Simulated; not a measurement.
# NaSbF6: what a guessed cell relaxes into

The task: take a trial cell of NaSbF6 to zero force and stress.

Method: DFT PBE, scalar-relativistic, plane waves, PAW.

**1. Starting point**

The structure is hexagonal, space group P-6m2 (No. 187). The conventional cell has a = 5.729 Å, b = 5.729 Å, c = 5.577 Å, α = 90.00°, β = 90.00°, γ = 120.00°. Na (site symmetry -6m2) has 6 F at 2.26 Å as nearest neighbours. Around Sb (site symmetry -6m2) lie 6 F at 2.06 Å. F (site symmetry m) is surrounded by 1 Sb at 2.06 Å and 1 Na at 2.26 Å.

As a file:

```
CELL_PARAMETERS angstrom
5.72884 0.00000 0.00000
-2.86442 4.96132 0.00000
0.00000 0.00000 5.57741
ATOMIC_POSITIONS crystal
Na 0.33333 0.66667 0.50000
Sb 0.66667 0.33333 0.00000
F 0.98435 0.49218 0.23826
F 0.50782 0.49218 0.23826
F 0.50782 0.01565 0.23826
F 0.98435 0.49218 0.76174
F 0.50782 0.49218 0.76174
F 0.50782 0.01565 0.76174
```

A structure generator made this guess: 6-connected net, bridging atoms on its edges (P-6m2, No. 187). Its size is a rough estimate.

**2. A first look at the guess**

Input file input.yaml:

```yaml
crystal:
  lattice:
    - [5.72883719, 0.0, 0.0]
    - [-2.86441859, 4.96131854, 0.0]
    - [0.0, 0.0, 5.5774097]
  atoms:
    - { symbol: Na, position: [0.33333333, 0.66666667, 0.5] }
    - { symbol: Sb, position: [0.66666667, 0.33333333, 0.0] }
    - { symbol: F, position: [0.98435177, 0.49217589, 0.23826383] }
    - { symbol: F, position: [0.50782411, 0.49217589, 0.23826383] }
    - { symbol: F, position: [0.50782411, 0.01564823, 0.23826383] }
    - { symbol: F, position: [0.98435177, 0.49217589, 0.76173617] }
    - { symbol: F, position: [0.50782411, 0.49217589, 0.76173617] }
    - { symbol: F, position: [0.50782411, 0.01564823, 0.76173617] }
basis:
  ecutwfc: 420
kpoints:
  mp_grid: { grid: [6, 6, 4] }
hamiltonian:
  xc: pbe
scf:
  occupations: { method: gaussian, width: 0.1 }
  lower_state_search: "off"
output:
  forces: true
  stress: true
  eigenvalues: true
```

Launch:

```
$ dft run input.yaml --threads 1 --pin off --max-ram 2560MiB --backend cpu --events-out ev --progress --plain --runs-dir out
```

What it wrote, cut to the lines that bear on the results:

```text
[...]
SCF converged after 7 iterations
Free energy (F): -12822.405552 eV
[...]
E sigma→0 (E₀):  -12822.405552 eV
Fermi energy:    -0.868832 eV
[...]
--- Forces (eV/Å), atoms counted from 1 ---
  atom   1  Na    -0.00000000    -0.00000000     0.00000000
  atom   2  Sb     0.00000000     0.00000000     0.00000000
  atom   3  F     -1.39235307    -0.80387542    -1.53792627
  atom   4  F      1.39235307    -0.80387542    -1.53792627
  atom   5  F      0.00000000     1.60775084    -1.53792627
  atom   6  F     -1.39235307    -0.80387542     1.53792627
  atom   7  F      1.39235307    -0.80387542     1.53792627
  atom   8  F      0.00000000     1.60775084     1.53792627
[...]
--- Stress (GPa, compression-positive) ---
       -5.939104       0.000000       0.000000
        0.000000      -5.939104       0.000000
        0.000000       0.000000     -10.260709
  P = ⅓ Tr σ = -7.3796 GPa (-73.796 kbar)
--- Band table (eV; the first three rows and the last of 21) ---
[...]
```

Wall time 20 s (1 thread of Arm Neoverse N1, shared host); peak memory 0.39 GiB.

The probe gives pressure -7.4 GPa, largest force 2.22 eV/Å, gap on this mesh 2.10 eV. A cheap, loose relaxation comes first.

**3. Rough relaxation on the coarse mesh**

Edit input.yaml of step 2 so:

```diff
@@ -27 +27,6 @@
   eigenvalues: true
+relax:
+  adjacent_minimum: "off"
+  f_tol: 0.04
+  max_steps: 70
+  cell: { stress_tol: 0.4 }
```

Launch:

```
$ dft run input.yaml --threads 1 --pin off --max-ram 2560MiB --backend cpu --events-out ev --progress --plain --runs-dir out
```

What it wrote:

```text
Warning: RAYON_NUM_THREADS=1 ignored (pool sized by the plan → 1); use --threads N
Engine: dft, aarch64-unknown-linux-gnu
Pseudopotentials: kind: paw
Pseudopotential: Na, paw, valence charge 9, recommended cutoff 420 eV (normal), Na.paw
Pseudopotential: Sb, paw, valence charge 15, recommended cutoff 420 eV (normal), Sb.paw
Pseudopotential: F, paw, valence charge 7, recommended cutoff 420 eV (normal), F.paw
Functional definition: PBE
  parameter kappa = 0.804
  parameter beta = 0.06672455060314922
  exchange = pbe_x(kappa = kappa, mu = beta*pi^2/3)
  correlation = pbe_c(beta = beta)
Crystal: 8 atoms, lattice volume = 158.524 Å³
Basis set: ecut = 420 eV, 3103 PW (Γ), exchange–correlation on 80×80×80 points (8 copies of the dense FFT grid, shifted against one another)
Bands: 41, of which v1, the nominal top of the filled ones, is band 33 counted from 1 (32 counted from 0)
Symmetry: 12 space group operations
Space group: P-6m2 (ITA 187), of the structure as read, at distance tolerance 5.4e-5 Å
k-points: 21 of 144 (time reversal used)
Non-local potential: Na, projectors of the file, l = 0: 3, l = 1: 2, l = 2: 1
Non-local potential: Sb, projectors of the file, l = 0: 2, l = 1: 2, l = 2: 2, l = 3: 2
Non-local potential: F, projectors of the file, l = 0: 2, l = 1: 2, l = 2: 1
PAW form: soft (Blöchl's): semilocal exchange-correlation on the pseudo side does not see the compensation charge
PAW one-centre angular grid: Na, 110 points (default); XC on 64 Gauss nodes
PAW one-centre angular grid: Sb, 590 points (default); XC on 64 Gauss nodes
PAW one-centre angular grid: F, 110 points (default); XC on 64 Gauss nodes
Initial density: superposition of atomic densities (neutral atoms: chi_scale 0, normalization atom), corrected by the library's trained network
Initial wavefunctions: pseudopotential atomic-orbital guess
Functional: x = pbe(κ = 0.804, μ = 0.2195149727645171), c = pbe(β = 0.06672455060314922)
SCF iter   1: F=—  HF=-12822.405185 eV  |F-HF|=—  |Δ(HF+E_count)|=         —  Δρ=2.38e-3  dr2=4.80e-3  ethr=1.77e-3  ⟨swp⟩=6.1  Hψ=4043  notcnv=0  defer=27
preconditioner: auto → Resta (q_TF=auto, 2.358 Å⁻¹)  ε∞=2.4  [insulator: Δε(μ)=2.096 eV  Ē_g=20.041 eV  σ=0.100 eV  W_gap=1.00  n_scr=28 (ndim 8)  ℏωp=23.6 eV  f_vac=0.371  D(μ)=0.00/eV (n_scr^D=0)  ε∞_Penn≈2.4]
SCF iter   2: F=—  HF=-12822.405298 eV  |F-HF|=—  |Δ(HF+E_count)|=   1.12e-4  Δρ=1.20e-3  dr2=1.06e-3  ethr=7.27e-6  ⟨swp⟩=2.2  Hψ=1680  notcnv=0  defer=41
SCF iter   3: F=—  HF=-12822.405865 eV  |F-HF|=—  |Δ(HF+E_count)|=   5.68e-4  Δρ=4.96e-4  dr2=2.61e-4  ethr=1.61e-6  ⟨swp⟩=2.5  Hψ=1240  notcnv=0  defer=41
SCF iter   4: F=—  HF=-12822.405925 eV  |F-HF|=—  |Δ(HF+E_count)|=   5.98e-5  Δρ=7.58e-5  dr2=1.24e-5  ethr=3.96e-7  ⟨swp⟩=2.0  Hψ=1195  notcnv=0  defer=41
SCF iter   5: F=—  HF=-12822.405556 eV  |F-HF|=—  |Δ(HF+E_count)|=   3.70e-4  Δρ=2.64e-5  dr2=1.70e-6  ethr=1.88e-8  ⟨swp⟩=2.0  Hψ=1476  notcnv=0  defer=41
SCF iter   6: F=—  HF=-12822.405552 eV  |F-HF|=—  |Δ(HF+E_count)|=   3.17e-6  Δρ=9.13e-6  dr2=1.77e-7  ethr=2.58e-9  ⟨swp⟩=2.0  Hψ=1343  notcnv=0  defer=41
SCF iter   7: F=-12822.405552 eV  HF=-12822.405552 eV  |F-HF|=1.29e-8  |Δ(HF+E_count)|=   3.53e-7  Δρ=2.00e-6  dr2=5.16e-9  ethr=1.52e-10  ⟨swp⟩=10.9  Hψ=3906  notcnv=0
SCF 1 converged in 7 iterations: F = -12822.405552 eV  dr2 = 5.16e-9
relax step   1: F+E_penalty+E_count = -12822.40555203 eV  Δ(F+E_penalty+E_count) = +0.000e0 eV  max|allowed force component| = 1.608e0 eV/Å  Δτ_max = 0.0000 Å  P = -7.380 GPa  Ω = 158.524 Å³  (7 SCF iters, dr2 threshold 1.00e-7 eV, accepted)
Crystal: 8 atoms, lattice volume = 150.925 Å³
Basis set: ecut = 420 eV, 2935 PW (Γ), exchange–correlation on 80×80×80 points (8 copies of the dense FFT grid, shifted against one another)
Initial density: handed on by an earlier stage of this run
Initial wavefunctions: those handed on with the density
iter 1 solved again at ethr=3.22e-4 eV; its pass at ethr=3.10e-3 eV (dr2=2.12e-1 eV) is discarded
SCF iter   1: F=—  HF=-12823.319090 eV  |F-HF|=—  |Δ(HF+E_count)|=         —  Δρ=2.58e-2  dr2=2.07e-1  ethr=3.22e-4  ⟨swp⟩=2.3  Hψ=4042  notcnv=0
preconditioner: auto → Resta (q_TF=auto, 2.377 Å⁻¹)  ε∞=2.3  [insulator: Δε(μ)=3.585 eV  Ē_g=21.044 eV  σ=0.100 eV  W_gap=1.00  n_scr=28 (ndim 8)  ℏωp=24.2 eV  f_vac=0.369  D(μ)=0.00/eV (n_scr^D=0)  ε∞_Penn≈2.3]
SCF iter   2: F=—  HF=-12823.303345 eV  |F-HF|=—  |Δ(HF+E_count)|=   1.57e-2  Δρ=1.12e-2  dr2=3.00e-2  ethr=3.14e-4  ⟨swp⟩=2.0  Hψ=1372  notcnv=0
SCF iter   3: F=—  HF=-12823.309321 eV  |F-HF|=—  |Δ(HF+E_count)|=   5.98e-3  Δρ=4.80e-3  dr2=6.17e-3  ethr=4.54e-5  ⟨swp⟩=2.5  Hψ=1370  notcnv=0
SCF iter   4: F=—  HF=-12823.310663 eV  |F-HF|=—  |Δ(HF+E_count)|=   1.34e-3  Δρ=3.43e-4  dr2=2.22e-4  ethr=9.35e-6  ⟨swp⟩=3.0  Hψ=1546  notcnv=0
SCF iter   5: F=—  HF=-12823.310332 eV  |F-HF|=—  |Δ(HF+E_count)|=   3.31e-4  Δρ=1.23e-4  dr2=2.34e-5  ethr=3.37e-7  ⟨swp⟩=2.7  Hψ=1543  notcnv=0
SCF iter   6: F=—  HF=-12823.310314 eV  |F-HF|=—  |Δ(HF+E_count)|=   1.73e-5  Δρ=2.41e-5  dr2=8.94e-7  ethr=3.54e-8  ⟨swp⟩=2.0  Hψ=1380  notcnv=0
SCF iter   7: F=-12823.310313 eV  HF=-12823.310313 eV  |F-HF|=2.46e-7  |Δ(HF+E_count)|=   1.55e-6  Δρ=7.08e-6  dr2=7.45e-8  ethr=1.21e-9  ⟨swp⟩=7.3  Hψ=3706  notcnv=0
SCF 2 converged in 7 iterations: F = -12823.310313 eV  dr2 = 7.45e-8
relax step   2: F+E_penalty+E_count = -12823.31031267 eV  Δ(F+E_penalty+E_count) = -9.048e-1 eV  max|allowed force component| = 4.255e-1 eV/Å  Δτ_max = 0.0859 Å  P = -0.192 GPa  Ω = 150.925 Å³  energy of the carried Pulay correction = +2.355e-2 eV  (7 SCF iters, dr2 threshold 8.00e-7 eV, accepted)
Crystal: 8 atoms, lattice volume = 151.986 Å³
Basis set: ecut = 420 eV, 2959 PW (Γ), exchange–correlation on 80×80×80 points (8 copies of the dense FFT grid, shifted against one another)
iter 1 solved again at ethr=2.74e-5 eV; its pass at ethr=3.10e-3 eV (dr2=1.81e-2 eV) is discarded
SCF iter   1: F=—  HF=-12823.343519 eV  |F-HF|=—  |Δ(HF+E_count)|=         —  Δρ=8.72e-3  dr2=1.75e-2  ethr=2.74e-5  ⟨swp⟩=2.0  Hψ=4232  notcnv=0
preconditioner: auto → Resta (q_TF=auto, 2.374 Å⁻¹)  ε∞=2.3  [insulator: Δε(μ)=3.856 eV  Ē_g=21.031 eV  σ=0.100 eV  W_gap=1.00  n_scr=28 (ndim 8)  ℏωp=24.1 eV  f_vac=0.382  D(μ)=0.00/eV (n_scr^D=0)  ε∞_Penn≈2.3  vacuum switching on, ρ_ref=3.2e-2 e/Å³]
SCF iter   2: F=—  HF=-12823.343676 eV  |F-HF|=—  |Δ(HF+E_count)|=   1.57e-4  Δρ=4.09e-3  dr2=3.26e-3  ethr=2.66e-5  ⟨swp⟩=2.0  Hψ=1165  notcnv=0
SCF iter   3: F=—  HF=-12823.344774 eV  |F-HF|=—  |Δ(HF+E_count)|=   1.10e-3  Δρ=1.10e-3  dr2=5.00e-4  ethr=4.94e-6  ⟨swp⟩=2.8  Hψ=1542  notcnv=0
SCF iter   4: F=—  HF=-12823.344589 eV  |F-HF|=—  |Δ(HF+E_count)|=   1.86e-4  Δρ=1.90e-4  dr2=1.72e-5  ethr=7.58e-7  ⟨swp⟩=2.1  Hψ=1244  notcnv=0
SCF iter   5: F=-12823.344589 eV  HF=-12823.344589 eV  |F-HF|=9.07e-8  |Δ(HF+E_count)|=   5.42e-7  Δρ=2.01e-5  dr2=4.31e-7  ethr=1.21e-9  ⟨swp⟩=5.2  Hψ=4678  notcnv=0
SCF 3 converged in 5 iterations: F = -12823.344589 eV  dr2 = 4.31e-7
relax step   3: F+E_penalty+E_count = -12823.34458917 eV  Δ(F+E_penalty+E_count) = -3.428e-2 eV  max|allowed force component| = 1.519e-1 eV/Å  Δτ_max = 0.0423 Å  P = +1.151 GPa  Ω = 151.986 Å³  energy of the carried Pulay correction = +2.020e-2 eV  (5 SCF iters, dr2 threshold 8.00e-7 eV, accepted)
Crystal: 8 atoms, lattice volume = 155.151 Å³
Basis set: ecut = 420 eV, 3079 PW (Γ), exchange–correlation on 80×80×80 points (8 copies of the dense FFT grid, shifted against one another)
iter 1 solved again at ethr=6.90e-6 eV; its pass at ethr=3.10e-3 eV (dr2=4.55e-3 eV) is discarded
SCF iter   1: F=—  HF=-12823.352271 eV  |F-HF|=—  |Δ(HF+E_count)|=         —  Δρ=2.58e-3  dr2=4.25e-3  ethr=6.90e-6  ⟨swp⟩=2.0  Hψ=4535  notcnv=0
preconditioner: auto → Resta (q_TF=auto, 2.366 Å⁻¹)  ε∞=2.3  [insulator: Δε(μ)=3.764 eV  Ē_g=20.878 eV  σ=0.100 eV  W_gap=1.00  n_scr=28 (ndim 8)  ℏωp=23.8 eV  f_vac=0.391  D(μ)=0.00/eV (n_scr^D=0)  ε∞_Penn≈2.3  vacuum switching on, ρ_ref=3.2e-2 e/Å³]
SCF iter   2: F=—  HF=-12823.350990 eV  |F-HF|=—  |Δ(HF+E_count)|=   1.28e-3  Δρ=1.24e-3  dr2=1.02e-3  ethr=6.44e-6  ⟨swp⟩=2.9  Hψ=1562  notcnv=0
SCF iter   3: F=—  HF=-12823.350667 eV  |F-HF|=—  |Δ(HF+E_count)|=   3.23e-4  Δρ=2.47e-4  dr2=7.60e-5  ethr=1.55e-6  ⟨swp⟩=2.5  Hψ=1541  notcnv=0
SCF iter   4: F=—  HF=-12823.350494 eV  |F-HF|=—  |Δ(HF+E_count)|=   1.74e-4  Δρ=1.19e-4  dr2=1.30e-5  ethr=1.15e-7  ⟨swp⟩=2.6  Hψ=1403  notcnv=0
SCF iter   5: F=-12823.350491 eV  HF=-12823.350490 eV  |F-HF|=1.64e-7  |Δ(HF+E_count)|=   3.38e-6  Δρ=2.61e-5  dr2=3.97e-7  ethr=1.21e-9  ⟨swp⟩=5.3  Hψ=4204  notcnv=0
SCF 4 converged in 5 iterations: F = -12823.350491 eV  dr2 = 3.97e-7
relax step   4: F+E_penalty+E_count = -12823.35049052 eV  Δ(F+E_penalty+E_count) = -5.901e-3 eV  max|allowed force component| = 2.750e-2 eV/Å  Δτ_max = 0.0121 Å  P = +0.170 GPa  Ω = 155.151 Å³  energy of the carried Pulay correction = +1.032e-2 eV  (5 SCF iters, dr2 threshold 8.00e-7 eV, accepted)
Initial wavefunctions: pseudopotential atomic-orbital guess (no wavefunctions were taken with the density)
iter 1 solved again at ethr=2.80e-8 eV; its pass at ethr=3.10e-3 eV (dr2=1.85e-5 eV) is discarded
SCF iter   1: F=—  HF=-12823.341677 eV  |F-HF|=—  |Δ(HF+E_count)|=         —  Δρ=2.04e-4  dr2=9.59e-6  ethr=2.80e-8  ⟨swp⟩=3.1  Hψ=6673  notcnv=0
preconditioner: auto → Resta (q_TF=auto, 2.366 Å⁻¹)  ε∞=2.3  [insulator: Δε(μ)=3.754 eV  Ē_g=20.913 eV  σ=0.100 eV  W_gap=1.00  n_scr=28 (ndim 8)  ℏωp=23.8 eV  f_vac=0.389  D(μ)=0.00/eV (n_scr^D=0)  ε∞_Penn≈2.3  vacuum switching on, ρ_ref=3.2e-2 e/Å³]
SCF iter   2: F=—  HF=-12823.341517 eV  |F-HF|=—  |Δ(HF+E_count)|=   1.60e-4  Δρ=8.74e-5  dr2=2.31e-6  ethr=1.45e-8  ⟨swp⟩=2.0  Hψ=1428  notcnv=0
SCF iter   3: F=—  HF=-12823.341529 eV  |F-HF|=—  |Δ(HF+E_count)|=   1.24e-5  Δρ=3.65e-5  dr2=2.82e-7  ethr=3.50e-9  ⟨swp⟩=2.4  Hψ=1144  notcnv=0
SCF iter   4: F=-12823.341529 eV  HF=-12823.341529 eV  |F-HF|=1.89e-9  |Δ(HF+E_count)|=   3.67e-7  Δρ=2.25e-6  dr2=3.14e-9  ethr=7.76e-12  ⟨swp⟩=5.0  Hψ=4171  notcnv=0
SCF 5 converged in 4 iterations: F = -12823.341529 eV  dr2 = 3.14e-9
relax step   5: F+E_penalty+E_count = -12823.34152931 eV  Δ(F+E_penalty+E_count) = +8.961e-3 eV  max|allowed force component| = 2.765e-2 eV/Å  Δτ_max = 0.0000 Å  P = +0.050 GPa  Ω = 155.151 Å³  stress off target by 1.08e-1 GPa  SCF on the basis re-selected at this cell (its energy is not comparable with the rows above)  (4 SCF iters)
basis re-selected at this cell: Δ(F+E_penalty+E_count) = +8.961e-3 eV, ΔP = -0.120 GPa vs the last step (what re-selecting the basis moved, of the pressure what is left beyond the Pulay correction that the steps carried, after the strain that the cell walked since its last selection, with what the two solves' SCF thresholds leave and, on support functions, any second-order correction that the steps lacked; it is no measure of the basis error at this ecutwfc). This SCF's stress stands 1.08e-1 GPa from its target on what of the cell is left free (relax.cell.stress_tol is 4.00e-1 GPa) and its largest allowed force component is 2.76e-2 eV/Å (relax.f_tol is 4.00e-2 eV/Å): within both
SCF converged after 4 iterations
Free energy (F): -12823.341529 eV
Harris-Foulkes:  -12823.341529 eV  (|F-HF|=1.89e-9)
Internal energy: -12823.341529 eV  (E = F + TS)
E sigma→0 (E₀):  -12823.341529 eV
Fermi energy:    0.130698 eV
--- Per-component energies (eV) ---
  E_band       = -916.906066
  E_kinetic    = 1565.915086
  E_local      = -9087.307485  (includes V_loc(G=0)·N_el)
  E_nonlocal   = 927.162409
  E_hartree    = 3690.874917
  E_xc         = -653.403570
  E_vxc        = -756.594879  (∫ρ·V_xc dr)
  E_paw        = -6051.768436  (= ΣΔE_a)
  E_vpaw       = -947.844442  (= ΣTr[D̂ρ^β])
  E_aug_tail   = 0.012503  (compensation charges beyond the density's cutoff)
  E_ewald      = -3214.826954
  E_smearing   = -0.000000  (= −TS)
  E_closure    = -0.000000  (closes the sum)
  Σ components = -12823.341529   (vs F -12823.341529, Δ=0.00e0)
--- Forces (eV/Å), atoms counted from 1 ---
  atom   1  Na    -0.00000000    -0.00000000     0.00000000
  atom   2  Sb     0.00000000     0.00000000    -0.00000000
  atom   3  F     -0.00884853    -0.00510870    -0.02764851
  atom   4  F      0.00884853    -0.00510870    -0.02764851
  atom   5  F      0.00000000     0.01021741    -0.02764851
  atom   6  F     -0.00884853    -0.00510870     0.02764851
  atom   7  F      0.00884853    -0.00510870     0.02764851
  atom   8  F      0.00000000     0.01021741     0.02764851
  max |Σ_I F_I| component: 1.04e-17 eV/Å
--- Stress (GPa, compression-positive) ---
        0.107623       0.000000       0.000000
        0.000000       0.107623      -0.000000
        0.000000      -0.000000      -0.064377
  P = ⅓ Tr σ = 0.0503 GPa (0.503 kbar)
--- Band table (eV; the first three rows and the last of 21) ---
  k-point 0: bands = ["-48.9301", "-29.5586", "-29.5586", "-29.4859", "-29.4859", "-29.2566", "-23.1200", "-22.3510", "-22.1653", "-22.1653", "-21.4146", "-21.4146", "-20.8115", "-20.8115", "-20.7833", "-9.1033", "-5.8006", "-5.5881", "-5.5881", "-4.2310", "-3.7340", "-3.7340", "-3.5176", "-3.5176", "-2.9301", "-2.9301", "-2.6039", "-2.6039", "-2.5121", "-2.4297", "-2.1582", "-1.7474", "-1.7474", "2.0059", "6.7660", "7.1883", "7.1883", "9.2361", "9.9719", "11.1769", "11.1769"]
  k-point 1: bands = ["-48.9301", "-29.5588", "-29.5588", "-29.4858", "-29.4858", "-29.2565", "-23.1120", "-22.3541", "-22.1300", "-22.1300", "-21.4779", "-21.4779", "-20.7949", "-20.7857", "-20.7857", "-9.0280", "-5.8892", "-5.5043", "-5.5043", "-4.0895", "-3.6610", "-3.6610", "-3.5686", "-3.5686", "-3.0128", "-3.0128", "-2.6994", "-2.5767", "-2.5767", "-2.4926", "-2.1791", "-1.8601", "-1.8601", "2.2815", "6.7644", "7.3017", "7.3017", "8.2428", "10.6931", "11.3453", "11.3660"]
  k-point 2: bands = ["-48.9301", "-29.5590", "-29.5590", "-29.4858", "-29.4858", "-29.2565", "-23.1038", "-22.3573", "-22.0885", "-22.0885", "-21.5443", "-21.5443", "-20.8066", "-20.7632", "-20.7632", "-8.9485", "-5.9820", "-5.4139", "-5.4139", "-3.8804", "-3.6435", "-3.6435", "-3.5332", "-3.5332", "-3.1364", "-3.1364", "-3.0255", "-2.5438", "-2.5438", "-2.4701", "-2.2039", "-1.9752", "-1.9752", "2.5695", "6.6606", "7.4150", "7.4150", "7.8301", "10.4606", "11.6972", "11.6972"]
  k-point 20: bands = ["-48.9301", "-29.5593", "-29.5591", "-29.4859", "-29.4856", "-29.2564", "-23.0389", "-22.3497", "-22.1918", "-22.0903", "-21.5453", "-21.5076", "-20.8168", "-20.7746", "-20.7627", "-8.8511", "-5.6504", "-5.4645", "-5.3494", "-3.9313", "-3.6171", "-3.5165", "-3.5062", "-3.4295", "-3.2507", "-3.0506", "-2.9463", "-2.9395", "-2.7373", "-2.6868", "-2.4018", "-2.1597", "-2.0432", "2.9387", "6.6393", "7.1173", "8.3003", "9.1469", "9.2737", "10.3356", "10.9515"]
--- Relaxed structure (4 steps of the walk, 4 accepted, 1 SCFs on fresh bases) ---
  F+E_penalty+E_count = -12823.34152931 eV   max|allowed force component| = 2.765e-2 eV/Å   (the final SCF, on the basis selected at the relaxed cell)
  cell:  # Å, volume = 155.1505 Å³
    - [5.718279066818461, -2.8814309203065345e-9, 0.0]
    - [-2.8591395309138377, 4.952174939234276, 0.0]
    - [0.0, 0.0, 5.478881210922882]
  atoms:
    - { symbol: Na, position: [0.33333333333333337, 0.6666666666666669, 0.5] }
    - { symbol: Sb, position: [0.6666666666666666, 0.3333333333333334, -7.775668138458644e-20] }
    - { symbol: F, position: [0.9682675741831777, 0.48413378709158905, 0.2245846182998128] }
    - { symbol: F, position: [0.5158662129084111, 0.48413378709158894, 0.2245846182998128] }
    - { symbol: F, position: [0.5158662129084111, 0.031732425816822216, 0.2245846182998128] }
    - { symbol: F, position: [0.9682675741831777, 0.48413378709158905, 0.7754153817001873] }
    - { symbol: F, position: [0.5158662129084111, 0.48413378709158894, 0.7754153817001873] }
    - { symbol: F, position: [0.5158662129084111, 0.031732425816822216, 0.7754153817001873] }
```

It took 2 min on 1 thread of Arm Neoverse N1, shared host; peak memory 0.41 GiB.

The steps of the relaxation:

```csv
step,E - E(step 1) (eV/cell),largest force component (eV/Å),pressure (GPa),volume (Å³)
1,0.0000,1.6078,-7.38,158.52
2,-0.9048,0.4255,-0.19,150.93
3,-0.9390,0.1519,1.15,151.99
4,-0.9449,0.0275,0.17,155.15
5,-0.9360,0.0276,0.05,155.15
```

Step 1 is the start. Step 5 repeats the geometry before it on a plane-wave basis chosen anew for that cell, so its energy need not be comparable with the rows above.

|  | before | after | change |
| --- | --- | --- | --- |
| a (Å) | 5.729 | 5.718 | -0.2 % |
| b (Å) | 5.729 | 5.718 | -0.2 % |
| c (Å) | 5.577 | 5.479 | -1.8 % |
| volume (Å³/atom) | 19.82 | 19.39 | -2.1 % |
| shortest distance (Å) | 2.062 | 1.935 | -6.1 % |
| space group (0.01 Å) | P-6m2 | P-6m2 | same |

The run keeps the 12 symmetry operations of the start, so it could not have lowered the symmetry.

[end of part 1 of 2]
